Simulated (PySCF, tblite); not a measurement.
**C4H4BF3O2: geometry, infrared bands and NMR shifts**

Wanted: the infrared bands and NMR shifts of C4H4BF3O2 (`C=C(B(O)O)C(F)=C(F)F`), by calculation.

The runs use tblite 0.8.0 and PySCF 2.14.0, with density-fitted response routines of our own; the level of theory stands in each step. All values are computed, except where a source is named. Atoms are numbered from 0 throughout.

### 1 The molecule as given

14 atoms, charge 0, multiplicity 1; geometry from: force field or distance geometry start.

Bonds of the start (Å): C0–C1 1.33, C1–B2 1.59, B2–O3 1.46, B2–O4 1.46, C1–C5 1.48, C5–F6 1.35, C5–C7 1.34, C7–F8 1.35, C7–F9 1.35, C0–H10 1.09, C0–H11 1.07, O3–H12 0.97, O4–H13 0.98.

### 2 Geometry optimisation with GFN2-xTB

What the job is given:

```
{"job": {"kind": "relax", "xc": "GFN2-xTB", "basis": "xTB"}, "charge": 0, "multiplicity": 1}
C     -0.724000    -1.388200    -1.064400
C     -0.252000    -0.453200    -0.243300
B      1.299200    -0.086500    -0.289300
O      2.137700    -0.595600    -1.372400
O      1.889700     0.735000     0.765400
C     -1.149300     0.136900     0.781300
F     -2.033200    -0.666500     1.413900
C     -1.156000     1.450200     1.061600
F     -2.017600     1.922900     1.989800
F     -0.385000     2.321500     0.382700
H     -1.778800    -1.676600    -1.026300
H     -0.110300    -1.874400    -1.800500
H      2.090900     0.087400    -2.064000
H      2.188100     0.086700     1.443400
```

Command:

```console
$ OMP_NUM_THREADS=1 python probes_run.py task.json out
```

This one command runs all jobs of the session in turn.

Log:

```text
step      E/eV     max force
  0    -928.90469    2.888
  1    -929.20105    1.777
  2    -929.34675    1.621
  3    -929.39143    0.770
  4    -929.42434    0.498
  5    -929.44602    0.595
  6    -929.46139    0.490
  7    -929.47818    0.304
  8    -929.48966    0.242
  9    -929.49616    0.240
 10    -929.50279    0.225
 11    -929.51170    0.319
 12    -929.52362    0.412
 13    -929.54159    0.590
 14    -929.56627    1.110
 15    -929.61684    0.975
 16    -929.71210    2.290
 17    -929.69219    2.653
 18    -930.01096    1.257
 19    -930.08748    0.920
 20    -930.15387    1.216
 21    -930.20493    0.966
 22    -930.24818    0.662
 23    -930.28669    0.509
 24    -930.29493    0.301
 25    -930.30714    0.327
 26    -930.31771    0.321
 27    -930.33064    0.339
 28    -930.33873    0.349
 29    -930.34579    0.299
 30    -930.35381    0.227
 31    -930.36102    0.182
 32    -930.36644    0.176
 33    -930.37031    0.160
 34    -930.37422    0.173
 35    -930.37773    0.142
 36    -930.38028    0.109
 37    -930.38221    0.119
 38    -930.38460    0.169
 39    -930.38768    0.220
 40    -930.39072    0.177
 41    -930.39281    0.121
 42    -930.39422    0.111
 43    -930.39569    0.140
 44    -930.39747    0.175
 45    -930.39921    0.141
 46    -930.40071    0.120
 47    -930.40192    0.105
 48    -930.40292    0.079
 49    -930.40380    0.088
 50    -930.40452    0.071
 51    -930.40499    0.062
 52    -930.40543    0.059
 53    -930.40603    0.051
 54    -930.40693    0.064
 55    -930.40815    0.077
 56    -930.40956    0.096
 57    -930.41094    0.099
 58    -930.41223    0.082
 59    -930.41346    0.078
 60    -930.41467    0.080
 61    -930.41555    0.100
 62    -930.41641    0.097
 63    -930.41727    0.078
 64    -930.41839    0.077
 65    -930.41922    0.069
 66    -930.42015    0.060
 67    -930.42088    0.059
 68    -930.42139    0.042
 69    -930.42161    0.034
 70    -930.42174    0.031
 71    -930.42186    0.024
 72    -930.42200    0.029
 73    -930.42215    0.032
 74    -930.42228    0.024
 75    -930.42238    0.021
 76    -930.42246    0.023
 77    -930.42258    0.024
 78    -930.42268    0.019
 79    -930.42274    0.015
 80    -930.42277    0.014
 81    -930.42279    0.013
 82    -930.42282    0.012
 83    -930.42284    0.011
 84    -930.42286    0.014
 85    -930.42290    0.016
 86    -930.42296    0.022
 87    -930.42303    0.022
 88    -930.42310    0.018
 89    -930.42314    0.019
 90    -930.42319    0.020
 91    -930.42328    0.024
 92    -930.42343    0.031
 93    -930.42365    0.036
 94    -930.42386    0.035
 95    -930.42403    0.029
 96    -930.42416    0.042
 97    -930.42431    0.047
 98    -930.42449    0.049
 99    -930.42462    0.027
100    -930.42467    0.026
101    -930.42471    0.021
102    -930.42476    0.018
103    -930.42483    0.023
104    -930.42494    0.028
105    -930.42503    0.024
106    -930.42511    0.026
107    -930.42518    0.021
108    -930.42524    0.017
109    -930.42528    0.016
110    -930.42531    0.014
111    -930.42534    0.011
112    -930.42536    0.010
```

Along the way: (not every step is listed)

| step | energy from step 0 (eV) | largest force (eV/Å) |
| --- | --- | --- |
| 0 | 0.0000 | 2.8875 |
| 1 | -0.2964 | 1.7771 |
| 2 | -0.4421 | 1.6214 |
| 3 | -0.4867 | 0.7703 |
| 4 | -0.5197 | 0.4985 |
| 5 | -0.5413 | 0.5954 |
| 6 | -0.5567 | 0.4905 |
| 7 | -0.5735 | 0.3043 |
| 8 | -0.5850 | 0.2421 |
| 17 | -0.7875 | 2.6534 |
| 26 | -1.4130 | 0.3209 |
| 35 | -1.4730 | 0.1425 |
| 44 | -1.4928 | 0.1753 |
| 53 | -1.5013 | 0.0512 |
| 62 | -1.5117 | 0.0972 |
| 71 | -1.5172 | 0.0242 |
| 80 | -1.5181 | 0.0144 |
| 89 | -1.5185 | 0.0191 |
| 98 | -1.5198 | 0.0492 |
| 107 | -1.5205 | 0.0207 |
| 108 | -1.5206 | 0.0171 |
| 109 | -1.5206 | 0.0164 |
| 110 | -1.5206 | 0.0144 |
| 111 | -1.5207 | 0.0112 |
| 112 | -1.5207 | 0.0096 |

Distances of close pairs at the start and the end, largest changes first:

| bond | before (Å) | after (Å) | change (Å) |
| --- | --- | --- | --- |
| B2–O4 | 1.461 | 1.341 | -0.121 |
| B2–O3 | 1.461 | 1.354 | -0.108 |
| C1–C5 | 1.484 | 1.456 | -0.028 |
| O4–H13 | 0.984 | 0.958 | -0.026 |
| C7–F8 | 1.352 | 1.327 | -0.025 |
| C7–F9 | 1.347 | 1.326 | -0.021 |
| O3–H12 | 0.973 | 0.955 | -0.018 |
| C0–H10 | 1.094 | 1.078 | -0.016 |

The next job starts from the end point, and lists it.

### 3 Harmonic vibrations with GFN2-xTB

What the job is given:

```
{"job": {"kind": "ir", "xc": "GFN2-xTB", "basis": "xTB"}, "charge": 0, "multiplicity": 1}
C     -0.663270    -1.528036    -0.987794
C     -0.267568    -0.487071    -0.247827
B      1.264725    -0.043900    -0.170557
O      2.045938     0.081018    -1.269021
O      1.794583     0.141717     1.046957
C     -1.246673     0.204896     0.578688
F     -2.413672    -0.433862     0.823059
C     -1.116169     1.424462     1.103698
F     -2.028225     2.032373     1.851093
F     -0.073735     2.221755     0.912787
H     -1.684971    -1.872469    -0.999207
H      0.036799    -2.076365    -1.594655
H      1.632682    -0.060210    -2.118726
H      2.718875     0.395219     1.049339
```

Log:

```text
mode    cm-1     km/mol
  1      34.2      0.61
  2      51.1      0.77
  3     106.5      0.10
  4     138.1      0.60
  5     170.3      2.89
  6     222.8      0.73
  7     273.1      0.81
  8     297.9      6.26
  9     354.8     19.23
 10     382.3     15.26
 11     446.9      0.83
 12     466.3      7.79
 13     506.6     17.74
 14     546.5     60.38
 15     550.1     19.88
 16     614.9     11.95
 17     640.2    253.53
 18     654.6      4.80
 19     724.4      3.83
 20     824.1     25.19
 21     914.2     22.08
 22     943.7    148.60
 23     954.7    154.14
 24    1047.6    152.90
 25    1087.6    226.00
 26    1202.6     79.88
 27    1212.4    326.95
 28    1293.3    262.81
 29    1319.1    359.86
 30    1407.4      3.45
 31    1630.8      7.38
 32    1734.3    156.98
 33    3095.9      5.16
 34    3128.3     20.60
 35    3607.9     27.63
 36    3652.8     21.10
```

Which atoms move in the most intense modes:

```csv
cm⁻¹,km/mol,atoms
640,253.5,"H13 41 %, B2 31 %, O4 10 %"
955,154.1,"H13 43 %, O4 27 %, H12 15 %, O3 11 %"
1048,152.9,"C5 24 %, H11 20 %, C0 13 %, H10 11 %"
1088,226.0,"C5 33 %, F6 18 %, C7 12 %"
1212,326.9,"B2 33 %, C5 19 %, C7 19 %, O3 11 %"
1293,262.8,"C1 38 %, C5 25 %, B2 21 %"
1319,359.9,"B2 69 %, O4 19 %"
1734,157.0,"C7 54 %, C5 42 %"
```

### 4 Shielding tensors: PBE0/pcSseg-1

Settings changed since step 3:

```diff
@@ -1,2 +1,2 @@
-{"job": {"kind": "ir", "xc": "GFN2-xTB", "basis": "xTB"}, "charge": 0, "multiplicity": 1}
+{"job": {"kind": "nmr", "xc": "PBE0", "basis": "pcSseg-1"}, "charge": 0, "multiplicity": 1}
 C     -0.663270    -1.528036    -0.987794
```

Level: GIAO PBE0/pcSseg-1 NMR shielding, non-relativistic, gas phase.

Log:

```text
coarse grid: 13344 points
cycle   1  E = -628.6840788041  dE =  1.744e+00  |g| = 1.116e+00  |ddm| = 3.515e+00
cycle   2  E = -628.4184235173  dE =  2.657e-01  |g| = 1.666e+00  |ddm| = 1.824e+00
cycle   3  E = -628.9008648694  dE = -4.824e-01  |g| = 1.588e-01  |ddm| = 1.212e+00
cycle   4  E = -628.9047099919  dE = -3.845e-03  |g| = 9.328e-02  |ddm| = 2.124e-01
cycle   5  E = -628.9066133761  dE = -1.903e-03  |g| = 1.716e-02  |ddm| = 8.064e-02
cycle   6  E = -628.9066746264  dE = -6.125e-05  |g| = 6.023e-03  |ddm| = 1.734e-02
cycle   7  E = -628.9066829622  dE = -8.336e-06  |g| = 1.225e-03  |ddm| = 6.407e-03
final grid: 134760 points
cycle   8  E = -629.0029763880  dE = -5.820e-05  |g| = 9.161e-03  |ddm| = 3.208e-02
cycle   9  E = -629.0029604848  dE =  1.590e-05  |g| = 1.348e-02  |ddm| = 1.628e-02
cycle  10  E = -629.0029925990  dE = -3.211e-05  |g| = 9.513e-04  |ddm| = 9.557e-03
cycle  11  E = -629.0029927531  dE = -1.541e-07  |g| = 3.551e-04  |ddm| = 9.601e-04
cycle  12  E = -629.0029927764  dE = -2.325e-08  |g| = 1.496e-04  |ddm| = 3.841e-04
cycle  13  E = -629.0029927817  dE = -5.289e-09  |g| = 2.163e-05  |ddm| = 1.411e-04
cycle  14  E = -629.0029927818  dE = -8.276e-11  |g| = 1.038e-05  |ddm| = 2.326e-05
converged SCF energy = -629.0029927818

GIAO shielding tensors (ppm)
atom      isotropic    diamagn.    paramagn.     s11        s22        s33       span
  0 C       58.794     252.203    -193.410    -53.406     55.452    174.335    227.742
  1 C       44.862     264.305    -219.443    -68.043     38.313    164.318    232.361
  2 B       75.252     194.336    -119.084     58.887     70.057     96.813     37.926
  3 O      213.001     387.342    -174.341    103.482    259.584    275.936    172.454
  4 O      218.941     386.992    -168.052    115.826    255.202    285.793    169.967
  5 C       47.347     250.135    -202.788     13.937     42.884     85.221     71.284
  6 F      363.208     472.039    -108.831    307.790    369.352    412.482    104.692
  7 C       18.322     250.339    -232.016    -34.105     33.602     55.470     89.574
  8 F      271.607     468.774    -197.167    252.717    277.652    284.452     31.735
  9 F      279.221     475.962    -196.741    252.759    287.134    297.770     45.011
 10 H       25.487      30.694      -5.207     22.662     23.752     30.048      7.386
 11 H       26.067      31.268      -5.200     22.901     25.169     30.133      7.232
 12 H       27.233      32.770      -5.537     21.448     24.308     35.942     14.495
 13 H       27.389      29.682      -2.293     21.585     23.005     37.576     15.992
```

It took 51 s on 1 thread of Arm Neoverse N1, shared host; peak memory 0.83 GiB.

The references, computed at this level on geometries of the same kind, shield at (ppm): ¹H TMS 31.72, ¹³C TMS 186.9, ¹⁹F CFCl3 170.9, ¹⁷O H2O 336.1, ¹¹B BF3·OEt2 100.1. Their shielding less the atom's gives the shift. The references are single molecules in the gas phase, so shifts against H2O, NH3 or PH3 are not on the usual liquid scales. Atoms listed in one row are averaged.

```
   atoms                         environment  σ (ppm)  δ (ppm)  δ scaled to CDCl3
      C7     fully substituted alkene carbon     18.3    168.6              162.6
      C1     fully substituted alkene carbon     44.9    142.1              136.7
      C5     fully substituted alkene carbon     47.3    139.6              134.3
      C0                terminal =CH2 carbon     58.8    128.1              123.1
     H10  hydrogen on a terminal =CH2 carbon    25.49     6.23               5.98
     H11  hydrogen on a terminal =CH2 carbon    26.07     5.65               5.43
H12, H13   hydrogen on an oxygen bonded to B    27.31     4.41                  –
      B2              boron bonded to C, 2 O     75.3     24.8                  –
  O3, O4               oxygen bonded to B, H    216.0    120.1                  –
      F8                    vinylic fluorine    271.6   -100.7                  –
      F9                    vinylic fluorine    279.2   -108.3                  –
      F6                    vinylic fluorine    363.2   -192.3                  –
```

The scaled column applies a straight-line fit of computed shieldings to shifts measured in CDCl3, and one for carbons that bear F (root-mean-square error 0.16 ppm for H, 1.9 ppm for C).

Charges from the same density, by scheme (e):

```csv
atoms,Mulliken,IAO,Hirshfeld,ESP fit
C0,-0.11,-0.29,-0.09,-0.36
C1,-0.49,-0.17,-0.09,-0.22
B2,0.64,0.50,0.23,0.69
"O3, O4",-0.40,-0.54,-0.26,-0.67
C5,0.21,0.20,0.04,0.10
F6,-0.27,-0.27,-0.08,-0.14
C7,0.56,0.51,0.15,0.27
F8,-0.24,-0.23,-0.07,-0.12
F9,-0.24,-0.23,-0.05,-0.12
```

Mayer bond orders: C0–C1 1.94, C1–B2 0.81, B2–O3 1.24, B2–O4 1.27, C1–C5 1.04, C5–F6 0.96, C5–C7 1.70, C7–F8 1.00, C7–F9 1.00.

### 5 Summary of results

| quantity | value |
| --- | --- |
| strongest single infrared mode (GFN2-xTB) | 1319 cm⁻¹, 360 km/mol |
| zero-point energy (GFN2-xTB) | 51.8 kcal/mol |
| ¹³C shifts against TMS (PBE0/pcSseg-1) | 168.6, 142.1, 139.6, 128.1 ppm |
| ¹H shifts against TMS (PBE0/pcSseg-1) | 6.23, 5.65, 4.41 ppm |
| ¹¹B shifts against BF3·OEt2 (PBE0/pcSseg-1) | 24.8 ppm |
| ¹⁷O shifts against H2O (PBE0/pcSseg-1) | 120.1 ppm |
| ¹⁹F shifts against CFCl3 (PBE0/pcSseg-1) | -100.7, -108.3, -192.3 ppm |

Relaxing lowered the energy by 1.521 eV in 112 steps; the bonded pair that moved most is B2–O4, from 1.461 to 1.341 Å. All 36 modes are real, so the xTB geometry is a minimum. The strongest single mode, at 1319 cm⁻¹, moves mainly B2. Unscaled tight-binding wavenumbers are off by several per cent, some by more. Its intensities can rank the bands wrongly.
